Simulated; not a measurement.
**Hf2B2Te: a trial structure relaxed**

The task: take a trial cell of Hf2B2Te to zero force and stress.

Method: DFT PBE, scalar-relativistic, plane waves, PAW.

## (1) The starting structure

It takes space group P-6m2 (No. 187, hexagonal). The conventional cell has a = 4.018 Å, b = 4.018 Å, c = 6.321 Å, α = 90.00°, β = 90.00°, γ = 120.00°. Around Hf (site symmetry -6m2) lie 3 Hf at 2.32 Å. Around B (site symmetry 3m) lie 1 B at 1.79 Å. Te (site symmetry -6m2) has 6 B at 2.49 Å in its first shell of neighbours.

As a file:

```xyz
5
Lattice="4.0181 0.0000 0.0000 -2.0090 3.4798 0.0000 0.0000 0.0000 6.3208" Properties=species:S:1:pos:R:3 pbc="T T T"
Hf    0.0000    0.0000    0.0000
Hf    0.0000    2.3198    0.0000
B     2.0090    1.1599    2.2639
B     2.0090    1.1599    4.0569
Te    0.0000    2.3198    3.1604
```

A structure generator made this guess: random cell by space group and Wyckoff sites (P-6m2, No. 187). The dimensions are guesses.

## (2) Probe: one point on a coarse mesh

input.yaml reads:

```yaml
crystal:
  lattice:
    - [4.01807851, 0.0, 0.0]
    - [-2.00903926, 3.47975807, 0.0]
    - [0.0, 0.0, 6.32079757]
  atoms:
    - { symbol: Hf, position: [0.0, 0.0, 0.0] }
    - { symbol: Hf, position: [0.33333333, 0.66666667, 0.0] }
    - { symbol: B, position: [0.66666667, 0.33333333, 0.35817387] }
    - { symbol: B, position: [0.66666667, 0.33333333, 0.64182613] }
    - { symbol: Te, position: [0.33333333, 0.66666667, 0.5] }
basis:
  ecutwfc: 420
kpoints:
  mp_grid: { grid: [6, 6, 4] }
hamiltonian:
  xc: pbe
scf:
  occupations: { method: gaussian, width: 0.1 }
  lower_state_search: "off"
output:
  forces: true
  stress: true
  eigenvalues: true
```

On the command line:

```console
$ dft run input.yaml --threads 1 --pin off --max-ram 2560MiB --backend cpu --events-out ev --progress --plain --runs-dir out
```

What it wrote, shortened:

```text
Warning: RAYON_NUM_THREADS=1 ignored (pool sized by the plan → 1); use --threads N
[...]
Pseudopotentials: kind: paw
Pseudopotential: Hf, paw, valence charge 26, recommended cutoff 420 eV (normal), Hf.paw
Pseudopotential: B, paw, valence charge 3, recommended cutoff 420 eV (normal), B.paw
Pseudopotential: Te, paw, valence charge 16, recommended cutoff 420 eV (normal), Te.paw
Functional definition: PBE
[...]
Crystal: 5 atoms, lattice volume = 88.377 Å³
Basis set: ecut = 420 eV, 1749 PW (Γ), exchange–correlation on 54×54×90 points (8 copies of the dense FFT grid, shifted against one another)
Bands: 45, of which v1, the nominal top of the filled ones, is band 37 counted from 1 (36 counted from 0)
Symmetry: 12 space group operations
[...]
SCF converged after 10 iterations
Free energy (F): -38722.874438 eV
[...]
E sigma→0 (E₀):  -38722.859142 eV
Entropy (-TS):   -0.030593 eV (-6.119 meV/atom)
Fermi energy:    15.416308 eV
[...]
--- Forces (eV/Å), atoms counted from 1 ---
  atom   1  Hf     0.00000000    -0.00000000     0.00000000
  atom   2  Hf     0.00000000     0.00000000     0.00000000
  atom   3  B      0.00000000     0.00000000    -0.71161184
  atom   4  B      0.00000000     0.00000000     0.71161184
  atom   5  Te    -0.00000000    -0.00000000     0.00000000
[...]
--- Stress (GPa, compression-positive) ---
       32.562832       0.000000       0.000000
        0.000000      32.562832      -0.000000
        0.000000      -0.000000     -22.447815
  P = ⅓ Tr σ = 14.2259 GPa (142.259 kbar)
--- Band table (eV; the first three rows and the last of 21) ---
[...]
```

Wall time 4.2 s (1 thread of Intel Xeon 6975P-C (Granite Rapids), shared host); peak memory 0.39 GiB.

From the probe: pressure 14.2 GPa, largest force 0.71 eV/Å, gap on this mesh none (metal). A cheap, loose relaxation comes first.

## (3) Rough relaxation on the coarse mesh

Edit input.yaml of step 2 so:

```diff
@@ -24 +24,6 @@
   eigenvalues: true
+relax:
+  adjacent_minimum: "off"
+  f_tol: 0.04
+  max_steps: 70
+  cell: { stress_tol: 0.4 }
```

On the command line:

```console
$ dft run input.yaml --threads 1 --pin off --max-ram 2560MiB --backend cpu --events-out ev --progress --plain --runs-dir out
```

What it wrote:

```text
Warning: RAYON_NUM_THREADS=1 ignored (pool sized by the plan → 1); use --threads N
Engine: dft, x86_64-unknown-linux-gnu
[... 5 set-up lines as earlier in the session ...]
  parameter kappa = 0.804
  parameter beta = 0.06672455060314922
  exchange = pbe_x(kappa = kappa, mu = beta*pi^2/3)
  correlation = pbe_c(beta = beta)
Crystal: 5 atoms, lattice volume = 88.377 Å³
Basis set: ecut = 420 eV, 1749 PW (Γ), exchange–correlation on 54×54×90 points (8 copies of the dense FFT grid, shifted against one another)
Bands: 45, of which v1, the nominal top of the filled ones, is band 37 counted from 1 (36 counted from 0)
[... 1 set-up line as earlier in the session ...]
Space group: P-6m2 (ITA 187), of the structure as read, at distance tolerance 4.5e-5 Å
k-points: 21 of 144 (time reversal used)
Non-local potential: Hf, projectors of the file, l = 0: 3, l = 1: 2, l = 2: 2, l = 3: 3
Non-local potential: B, projectors of the file, l = 0: 2, l = 1: 2, l = 2: 1
Non-local potential: Te, projectors of the file, l = 0: 2, l = 1: 2, l = 2: 2, l = 3: 2
PAW form: soft (Blöchl's): semilocal exchange-correlation on the pseudo side does not see the compensation charge
PAW one-centre angular grid: Hf, 590 points (default); XC on 64 Gauss nodes
PAW one-centre angular grid: B, 110 points (default); XC on 64 Gauss nodes
PAW one-centre angular grid: Te, 590 points (default); XC on 64 Gauss nodes
Initial density: superposition of atomic densities (neutral atoms: chi_scale 0, normalization atom), corrected by the library's trained network
Initial wavefunctions: pseudopotential atomic-orbital guess
Functional: x = pbe(κ = 0.804, μ = 0.2195149727645171), c = pbe(β = 0.06672455060314922)
SCF iter   1: F=—  HF=-38722.886057 eV  |F-HF|=—  |Δ(HF+E_count)|=         —  Δρ=8.27e-3  dr2=7.32e-2  ethr=1.77e-3  ⟨swp⟩=6.1  Hψ=3864  notcnv=0
preconditioner: auto → Kerker (q_TF=auto, 2.649 Å⁻¹)  [metal: Δε(μ)=0.024 eV  Ē_g=10.905 eV  σ=0.100 eV  W_gap=0.13  n_scr=22 (ndim 8)  ℏωp=27.4 eV  f_vac=0.004  D(μ)=6.01/eV (n_scr^D=66)]
SCF iter   2: F=—  HF=-38722.873704 eV  |F-HF|=—  |Δ(HF+E_count)|=   1.24e-2  Δρ=4.94e-3  dr2=1.73e-2  ethr=9.89e-5  ⟨swp⟩=2.1  Hψ=1513  notcnv=0
SCF iter   3: F=—  HF=-38722.875849 eV  |F-HF|=—  |Δ(HF+E_count)|=   2.15e-3  Δρ=1.51e-3  dr2=6.97e-3  ethr=2.33e-5  ⟨swp⟩=2.4  Hψ=1526  notcnv=0
SCF iter   4: F=—  HF=-38722.874560 eV  |F-HF|=—  |Δ(HF+E_count)|=   1.29e-3  Δρ=6.16e-4  dr2=7.67e-4  ethr=9.42e-6  ⟨swp⟩=2.2  Hψ=1429  notcnv=0
SCF iter   5: F=—  HF=-38722.874423 eV  |F-HF|=—  |Δ(HF+E_count)|=   1.37e-4  Δρ=4.40e-4  dr2=4.49e-4  ethr=1.04e-6  ⟨swp⟩=2.1  Hψ=1584  notcnv=0
SCF iter   6: F=—  HF=-38722.874425 eV  |F-HF|=—  |Δ(HF+E_count)|=   2.22e-6  Δρ=1.18e-4  dr2=2.20e-5  ethr=6.07e-7  ⟨swp⟩=2.2  Hψ=1242  notcnv=0
SCF iter   7: F=—  HF=-38722.874443 eV  |F-HF|=—  |Δ(HF+E_count)|=   1.83e-5  Δρ=6.79e-5  dr2=6.05e-6  ethr=2.98e-8  ⟨swp⟩=3.0  Hψ=1864  notcnv=0  defer=1
SCF iter   8: F=—  HF=-38722.874437 eV  |F-HF|=—  |Δ(HF+E_count)|=   5.83e-6  Δρ=4.04e-5  dr2=1.35e-6  ethr=8.17e-9  ⟨swp⟩=2.8  Hψ=1801  notcnv=0  defer=1
SCF iter   9: F=—  HF=-38722.874438 eV  |F-HF|=—  |Δ(HF+E_count)|=   3.92e-7  Δρ=9.32e-6  dr2=1.06e-7  ethr=1.83e-9  ⟨swp⟩=2.5  Hψ=1804  notcnv=0  defer=1
SCF iter  10: F=-38722.874438 eV  HF=-38722.874438 eV  |F-HF|=8.73e-11  |Δ(HF+E_count)|=   5.40e-8  Δρ=3.24e-6  dr2=1.28e-8  ethr=1.35e-10  ⟨swp⟩=12.0  Hψ=5296  notcnv=0
SCF 1 converged in 10 iterations: F = -38722.874438 eV  dr2 = 1.28e-8
relax step   1: F+E_penalty+E_count = -38722.87443788 eV  Δ(F+E_penalty+E_count) = +0.000e0 eV  max|allowed force component| = 7.116e-1 eV/Å  Δτ_max = 0.0000 Å  P = +14.226 GPa  Ω = 88.377 Å³  (10 SCF iters, dr2 threshold 1.00e-7 eV, accepted)
Crystal: 5 atoms, lattice volume = 91.987 Å³
Basis set: ecut = 420 eV, 1791 PW (Γ), exchange–correlation on 54×54×90 points (8 copies of the dense FFT grid, shifted against one another)
Initial density: handed on by an earlier stage of this run
Initial wavefunctions: those handed on with the density
iter 1 solved again at ethr=1.54e-3 eV; its pass at ethr=3.10e-3 eV (dr2=1.14e0 eV) is discarded
SCF iter   1: F=—  HF=-38725.035097 eV  |F-HF|=—  |Δ(HF+E_count)|=         —  Δρ=1.67e-2  dr2=1.14e0  ethr=1.54e-3  ⟨swp⟩=1.0  Hψ=5747  notcnv=0
preconditioner: auto → LDOS  [metal: Δε(μ)=0.009 eV  Ē_g=10.785 eV  σ=0.100 eV  W_gap=0.05  n_scr=22 (ndim 8)  ℏωp=26.8 eV  f_vac=0.014  D(μ)=7.56/eV (n_scr^D=96)  β→1.0]
SCF iter   2: F=—  HF=-38724.906861 eV  |F-HF|=—  |Δ(HF+E_count)|=   1.28e-1  Δρ=4.98e-3  dr2=7.61e-2  ethr=1.54e-3  ⟨swp⟩=2.2  Hψ=1105  notcnv=0
SCF iter   3: F=—  HF=-38724.909913 eV  |F-HF|=—  |Δ(HF+E_count)|=   3.05e-3  Δρ=2.54e-3  dr2=4.91e-3  ethr=1.03e-4  ⟨swp⟩=2.1  Hψ=1895  notcnv=0  defer=2
SCF iter   4: F=—  HF=-38724.905244 eV  |F-HF|=—  |Δ(HF+E_count)|=   4.67e-3  Δρ=1.30e-3  dr2=2.16e-3  ethr=6.64e-6  ⟨swp⟩=3.7  Hψ=2237  notcnv=0  defer=2
SCF iter   5: F=—  HF=-38724.904587 eV  |F-HF|=—  |Δ(HF+E_count)|=   6.57e-4  Δρ=5.26e-4  dr2=3.89e-4  ethr=2.92e-6  ⟨swp⟩=2.0  Hψ=1561  notcnv=0  defer=2
SCF iter   6: F=—  HF=-38724.904569 eV  |F-HF|=—  |Δ(HF+E_count)|=   1.81e-5  Δρ=2.54e-4  dr2=8.76e-5  ethr=5.26e-7  ⟨swp⟩=2.4  Hψ=1299  notcnv=0  defer=2
SCF iter   7: F=—  HF=-38724.904570 eV  |F-HF|=—  |Δ(HF+E_count)|=   8.63e-7  Δρ=1.39e-4  dr2=3.04e-5  ethr=1.18e-7  ⟨swp⟩=2.0  Hψ=1481  notcnv=0  defer=2
SCF iter   8: F=—  HF=-38724.904554 eV  |F-HF|=—  |Δ(HF+E_count)|=   1.54e-5  Δρ=6.50e-5  dr2=4.06e-6  ethr=4.11e-8  ⟨swp⟩=2.0  Hψ=1548  notcnv=0  defer=2
SCF iter   9: F=—  HF=-38724.904554 eV  |F-HF|=—  |Δ(HF+E_count)|=   5.30e-8  Δρ=2.50e-5  dr2=5.61e-7  ethr=5.49e-9  ⟨swp⟩=2.0  Hψ=1533  notcnv=0  defer=2
SCF iter  10: F=-38724.904554 eV  HF=-38724.904554 eV  |F-HF|=5.53e-10  |Δ(HF+E_count)|=   1.65e-8  Δρ=8.00e-6  dr2=3.34e-8  ethr=6.76e-10  ⟨swp⟩=10.8  Hψ=4856  notcnv=0
SCF 2 converged in 10 iterations: F = -38724.904554 eV  dr2 = 3.34e-8
relax step   2: F+E_penalty+E_count = -38724.90455447 eV  Δ(F+E_penalty+E_count) = -2.030e0 eV  max|allowed force component| = 6.911e-1 eV/Å  Δτ_max = 0.0427 Å  P = +6.540 GPa  Ω = 91.987 Å³  energy of the carried Pulay correction = -2.599e-3 eV  (10 SCF iters, dr2 threshold 5.00e-7 eV, accepted)
Crystal: 5 atoms, lattice volume = 91.945 Å³
Basis set: ecut = 420 eV, 1801 PW (Γ), exchange–correlation on 54×54×90 points (8 copies of the dense FFT grid, shifted against one another)
iter 1 solved again at ethr=1.48e-4 eV; its pass at ethr=3.10e-3 eV (dr2=1.10e-1 eV) is discarded
SCF iter   1: F=—  HF=-38726.137874 eV  |F-HF|=—  |Δ(HF+E_count)|=         —  Δρ=7.62e-3  dr2=1.12e-1  ethr=1.48e-4  ⟨swp⟩=1.9  Hψ=5977  notcnv=0
preconditioner: auto → LDOS  [insulator: Δε(μ)=0.116 eV  Ē_g=10.882 eV  σ=0.100 eV  W_gap=0.58  n_scr=22 (ndim 8)  ℏωp=26.8 eV  f_vac=0.014  D(μ)=4.01/eV (n_scr^D=34)  ε∞_Penn≈7.1  β→1.0]
SCF iter   2: F=—  HF=-38726.117313 eV  |F-HF|=—  |Δ(HF+E_count)|=   2.06e-2  Δρ=2.43e-3  dr2=5.29e-3  ethr=1.48e-4  ⟨swp⟩=2.3  Hψ=1588  notcnv=0
SCF iter   3: F=—  HF=-38726.117059 eV  |F-HF|=—  |Δ(HF+E_count)|=   2.54e-4  Δρ=8.12e-4  dr2=7.68e-4  ethr=7.14e-6  ⟨swp⟩=2.0  Hψ=1614  notcnv=0
SCF iter   4: F=—  HF=-38726.117101 eV  |F-HF|=—  |Δ(HF+E_count)|=   4.15e-5  Δρ=5.86e-4  dr2=6.83e-4  ethr=1.04e-6  ⟨swp⟩=2.0  Hψ=1725  notcnv=0
SCF iter   5: F=—  HF=-38726.116867 eV  |F-HF|=—  |Δ(HF+E_count)|=   2.34e-4  Δρ=1.99e-4  dr2=6.80e-5  ethr=9.23e-7  ⟨swp⟩=2.0  Hψ=1717  notcnv=0
SCF iter   6: F=—  HF=-38726.116894 eV  |F-HF|=—  |Δ(HF+E_count)|=   2.74e-5  Δρ=7.72e-5  dr2=8.85e-6  ethr=9.19e-8  ⟨swp⟩=2.1  Hψ=1652  notcnv=0
SCF iter   7: F=—  HF=-38726.116891 eV  |F-HF|=—  |Δ(HF+E_count)|=   2.93e-6  Δρ=2.32e-5  dr2=5.89e-7  ethr=1.20e-8  ⟨swp⟩=2.0  Hψ=1577  notcnv=0
SCF iter   8: F=-38726.116891 eV  HF=-38726.116891 eV  |F-HF|=7.95e-8  |Δ(HF+E_count)|=   3.99e-8  Δρ=7.70e-6  dr2=3.66e-8  ethr=6.76e-10  ⟨swp⟩=8.4  Hψ=5111  notcnv=0
SCF 3 converged in 8 iterations: F = -38726.116891 eV  dr2 = 3.66e-8
relax step   3: F+E_penalty+E_count = -38726.11689105 eV  Δ(F+E_penalty+E_count) = -1.212e0 eV  max|allowed force component| = 8.540e-1 eV/Å  Δτ_max = 0.0448 Å  P = +4.154 GPa  Ω = 91.945 Å³  energy of the carried Pulay correction = -2.570e-3 eV  (8 SCF iters, dr2 threshold 5.00e-7 eV, accepted)
[... from here on, the SCF cycles and remarks between the steps are left out ...]
relax step   4: F+E_penalty+E_count = -38726.94638524 eV  Δ(F+E_penalty+E_count) = -8.295e-1 eV  max|allowed force component| = 8.628e-1 eV/Å  Δτ_max = 0.0554 Å  P = +3.839 GPa  Ω = 91.044 Å³  energy of the carried Pulay correction = -1.931e-3 eV  (6 SCF iters, dr2 threshold 5.00e-7 eV, accepted)
relax step   5: F+E_penalty+E_count = -38727.17411115 eV  Δ(F+E_penalty+E_count) = -2.277e-1 eV  max|allowed force component| = 4.789e-1 eV/Å  Δτ_max = 0.0067 Å  P = -2.383 GPa  Ω = 98.922 Å³  energy of the carried Pulay correction = -7.312e-3 eV  (7 SCF iters, dr2 threshold 5.00e-7 eV, accepted)
relax step   6: F+E_penalty+E_count = -38727.24003051 eV  Δ(F+E_penalty+E_count) = -6.592e-2 eV  max|allowed force component| = 3.676e-1 eV/Å  Δτ_max = 0.0644 Å  P = +1.638 GPa  Ω = 93.652 Å³  energy of the carried Pulay correction = -3.763e-3 eV  (7 SCF iters, dr2 threshold 5.00e-7 eV, accepted)
relax step   7: F+E_penalty+E_count = -38727.26649857 eV  Δ(F+E_penalty+E_count) = -2.647e-2 eV  max|allowed force component| = 4.117e-2 eV/Å  Δτ_max = 0.0334 Å  P = +0.242 GPa  Ω = 94.127 Å³  energy of the carried Pulay correction = -4.092e-3 eV  (6 SCF iters, dr2 threshold 5.00e-7 eV, accepted)
relax step   8: F+E_penalty+E_count = -38727.26702248 eV  Δ(F+E_penalty+E_count) = -5.239e-4 eV  max|allowed force component| = 3.730e-3 eV/Å  Δτ_max = 0.0063 Å  P = +0.005 GPa  Ω = 94.221 Å³  energy of the carried Pulay correction = -4.156e-3 eV  (4 SCF iters, dr2 threshold 5.00e-7 eV, accepted)
relax step   9: F+E_penalty+E_count = -38727.29169731 eV  Δ(F+E_penalty+E_count) = -2.467e-2 eV  max|allowed force component| = 5.121e-3 eV/Å  Δτ_max = 0.0000 Å  P = +0.308 GPa  Ω = 94.221 Å³  stress off target by 4.93e-1 GPa  SCF on the basis re-selected at this cell (its energy is not comparable with the rows above)  (7 SCF iters)
relax step  10: F+E_penalty+E_count = -38727.29224489 eV  Δ(F+E_penalty+E_count) = -5.476e-4 eV  max|allowed force component| = 1.075e-3 eV/Å  Δτ_max = 0.0052 Å  P = -0.031 GPa  Ω = 94.805 Å³  energy of the carried Pulay correction = -2.837e-4 eV  (5 SCF iters, dr2 threshold 5.00e-7 eV, accepted)
iter 1 solved again at ethr=1.19e-7 eV; its pass at ethr=3.10e-3 eV (dr2=8.79e-5 eV) is discarded
SCF iter   1: F=—  HF=-38727.292504 eV  |F-HF|=—  |Δ(HF+E_count)|=         —  Δρ=6.35e-5  dr2=2.31e-7  ethr=1.19e-7  ⟨swp⟩=3.9  Hψ=6388  notcnv=0
preconditioner: auto → LDOS  [metal: Δε(μ)=0.041 eV  Ē_g=10.885 eV  σ=0.100 eV  W_gap=0.22  n_scr=22 (ndim 8)  ℏωp=26.4 eV  f_vac=0.018  D(μ)=1.87/eV (n_scr^D=8)  β→1.0]
SCF iter   2: F=—  HF=-38727.292546 eV  |F-HF|=—  |Δ(HF+E_count)|=   4.18e-5  Δρ=1.89e-5  dr2=4.67e-7  ethr=3.13e-10  ⟨swp⟩=3.1  Hψ=2004  notcnv=0
SCF iter   3: F=—  HF=-38727.292545 eV  |F-HF|=—  |Δ(HF+E_count)|=   3.46e-7  Δρ=3.31e-6  dr2=2.11e-8  ethr=3.13e-10  ⟨swp⟩=3.0  Hψ=1834  notcnv=0
SCF iter   4: F=-38727.292545 eV  HF=-38727.292545 eV  |F-HF|=1.34e-9  |Δ(HF+E_count)|=   7.19e-9  Δρ=7.41e-7  dr2=7.93e-10  ethr=4.32e-12  ⟨swp⟩=5.4  Hψ=5238  notcnv=0
SCF 11 converged in 4 iterations: F = -38727.292545 eV  dr2 = 7.93e-10
relax step  11: F+E_penalty+E_count = -38727.29254547 eV  Δ(F+E_penalty+E_count) = -3.006e-4 eV  max|allowed force component| = 1.127e-3 eV/Å  Δτ_max = 0.0000 Å  P = -0.032 GPa  Ω = 94.805 Å³  stress off target by 4.00e-2 GPa  SCF on the basis re-selected at this cell (its energy is not comparable with the rows above)  (4 SCF iters)
basis re-selected at this cell: Δ(F+E_penalty+E_count) = -3.006e-4 eV, ΔP = -0.001 GPa vs the last step (what re-selecting the basis moved, of the pressure what is left beyond the Pulay correction that the steps carried, after the strain that the cell walked since its last selection, with what the two solves' SCF thresholds leave and, on support functions, any second-order correction that the steps lacked; it is no measure of the basis error at this ecutwfc). This SCF's stress stands 4.00e-2 GPa from its target on what of the cell is left free (relax.cell.stress_tol is 4.00e-1 GPa) and its largest allowed force component is 1.13e-3 eV/Å (relax.f_tol is 4.00e-2 eV/Å): within both
SCF converged after 4 iterations
Free energy (F): -38727.292545 eV
Harris-Foulkes:  -38727.292545 eV  (|F-HF|=1.34e-9)
Internal energy: -38727.283196 eV  (E = F + TS)
E sigma→0 (E₀):  -38727.287870 eV
Entropy (-TS):   -0.009350 eV (-1.870 meV/atom)
Fermi energy:    14.161295 eV
--- Per-component energies (eV) ---
  E_band       = -366.344564
  E_kinetic    = 1118.624190
  E_local      = -14822.006629  (includes V_loc(G=0)·N_el)
  E_nonlocal   = -2772.929389
  E_hartree    = 7181.469979
  E_xc         = -785.644296
  E_vxc        = -709.076680  (∫ρ·V_xc dr)
  E_paw        = -18676.034700  (= ΣΔE_a)
  E_vpaw       = 2456.104397  (= ΣTr[D̂ρ^β])
  E_aug_tail   = -0.000199  (compensation charges beyond the density's cutoff)
  E_ewald      = -9970.762151
  E_smearing   = -0.009350  (= −TS)
  E_closure    = 0.000000  (closes the sum)
  Σ components = -38727.292545   (vs F -38727.292545, Δ=0.00e0)
--- Forces (eV/Å), atoms counted from 1 ---
  atom   1  Hf     0.00000000     0.00000000     0.00000000
  atom   2  Hf    -0.00000000     0.00000000     0.00000000
  atom   3  B     -0.00000000     0.00000000     0.00112706
  atom   4  B     -0.00000000     0.00000000    -0.00112706
  atom   5  Te     0.00000000    -0.00000000     0.00000000
  max |Σ_I F_I| component: 2.78e-16 eV/Å
--- Stress (GPa, compression-positive) ---
       -0.040001       0.000000      -0.000000
        0.000000      -0.040001       0.000000
       -0.000000       0.000000      -0.015280
  P = ⅓ Tr σ = -0.0318 GPa (-0.318 kbar)
--- Band table (eV; the first three rows and the last of 21) ---
  k-point 0: bands = ["-48.1487", "-47.3112", "-23.8497", "-23.8497", "-23.8204", "-23.7795", "-23.7795", "-17.1579", "-17.1579", "-17.0658", "-16.2793", "-15.7071", "-15.7071", "0.7508", "1.8067", "1.8314", "1.8314", "1.9004", "1.9004", "1.9767", "1.9887", "2.6632", "2.6758", "2.6758", "2.6760", "2.6760", "2.6828", "2.6894", "7.5638", "8.9458", "9.7654", "10.4094", "10.4094", "13.4344", "13.4344", "13.5788", "13.5788", "14.2624", "14.8920", "14.9072", "14.9072", "15.9302", "15.9302", "16.1750", "17.0094"]
  k-point 1: bands = ["-48.1487", "-47.3110", "-23.8497", "-23.8497", "-23.8319", "-23.7799", "-23.7799", "-17.1574", "-17.1574", "-17.0655", "-16.2623", "-15.7063", "-15.7063", "1.0107", "1.8067", "1.8316", "1.8316", "1.9002", "1.9002", "1.9767", "1.9887", "2.6757", "2.6757", "2.6781", "2.6781", "2.6794", "2.6829", "2.6894", "7.1810", "8.0280", "10.2680", "10.2680", "10.8246", "12.8328", "12.8328", "13.2756", "14.0648", "14.0648", "15.0005", "15.0005", "15.1864", "16.1719", "16.3344", "16.3344", "17.7185"]
  k-point 2: bands = ["-48.1487", "-47.3108", "-23.8497", "-23.8497", "-23.8433", "-23.7803", "-23.7803", "-17.1568", "-17.1568", "-17.0653", "-16.2453", "-15.7055", "-15.7055", "1.3145", "1.8070", "1.8318", "1.8318", "1.9000", "1.9000", "1.9767", "1.9887", "2.6757", "2.6757", "2.6802", "2.6802", "2.6828", "2.6894", "2.7099", "6.3182", "8.3437", "10.1235", "10.1235", "10.3729", "12.9757", "12.9757", "13.3430", "13.3430", "14.1553", "14.8250", "15.7166", "15.7166", "16.3854", "16.9462", "16.9462", "18.4167"]
  k-point 20: bands = ["-48.1277", "-47.3345", "-23.8494", "-23.8492", "-23.8430", "-23.7804", "-23.7804", "-17.3116", "-17.0190", "-16.7597", "-16.2947", "-16.1334", "-15.5213", "1.8057", "1.8288", "1.8325", "1.8990", "1.8994", "1.9888", "2.0013", "2.0442", "2.6657", "2.6794", "2.6802", "2.6811", "2.6825", "2.6828", "2.7927", "5.3333", "8.2358", "8.4648", "8.7928", "11.8993", "12.0982", "13.6836", "13.6838", "13.7658", "14.5686", "14.7434", "15.6072", "16.5367", "16.6997", "17.1040", "17.3334", "17.9541"]
--- Relaxed structure (9 steps of the walk, 9 accepted, 2 SCFs on fresh bases) ---
  F+E_penalty+E_count = -38727.29254547 eV   max|allowed force component| = 1.127e-3 eV/Å   (the final SCF, on the basis selected at the relaxed cell)
  cell:  # Å, volume = 94.8046 Å³
    - [4.57866780211295, 3.2895016768527518e-9, 1.1582114694080886e-34]
    - [-2.2893339039052667, 3.9652426304749246, -1.5821462916072028e-34]
    - [1.8219704324274935e-34, -1.8219704324274935e-34, 5.221804231236665]
  atoms:
    - { symbol: Hf, position: [-1.9004242380573626e-33, -9.88860364321207e-34, 8.782301697926048e-19] }
    - { symbol: Hf, position: [0.3333333333333332, 0.6666666666666664, 8.782301697926048e-19] }
    - { symbol: B, position: [0.6666666666666666, 0.33333333333333326, 0.31883772781093783] }
    - { symbol: B, position: [0.6666666666666666, 0.33333333333333326, 0.6811622721890622] }
    - { symbol: Te, position: [0.3333333333333332, 0.6666666666666664, 0.49999999999999994] }
```

Wall time 61 s (1 thread of Intel Xeon 6975P-C (Granite Rapids), shared host); peak memory 0.42 GiB.

Step by step:

```
step  E - E(step 1) (eV/cell)  largest force component (eV/Å)  pressure (GPa)  volume (Å³)
   1                   0.0000                          0.7116           14.23        88.38
   2                  -2.0301                          0.6911            6.54        91.99
   3                  -3.2425                          0.8540            4.15        91.95
   4                  -4.0719                          0.8628            3.84        91.04
   5                  -4.2997                          0.4789           -2.38        98.92
   6                  -4.3656                          0.3676            1.64        93.65
   7                  -4.3921                          0.0412            0.24        94.13
   8                  -4.3926                          0.0037            0.00        94.22
   9                  -4.4173                          0.0051            0.31        94.22
  10                  -4.4178                          0.0011           -0.03        94.80
  11                  -4.4181                          0.0011           -0.03        94.80
```

Step 1 is the start. Steps 9, 11 each repeat the geometry before them on a plane-wave basis chosen anew, so the energy can jump there without any move.

|  | before | after | change |
| --- | --- | --- | --- |
| a (Å) | 4.018 | 4.579 | +14.0 % |
| b (Å) | 4.018 | 4.579 | +14.0 % |
| c (Å) | 6.321 | 5.222 | -17.4 % |
| volume (Å³/atom) | 17.68 | 18.96 | +7.3 % |
| shortest distance (Å) | 1.793 | 1.892 | +5.5 % |
| space group (0.01 Å) | P-6m2 | P-6m2 | same |

The run keeps the 12 symmetry operations of the start, so it could not have lowered the symmetry.

(Part 1 of 2 ends here.)
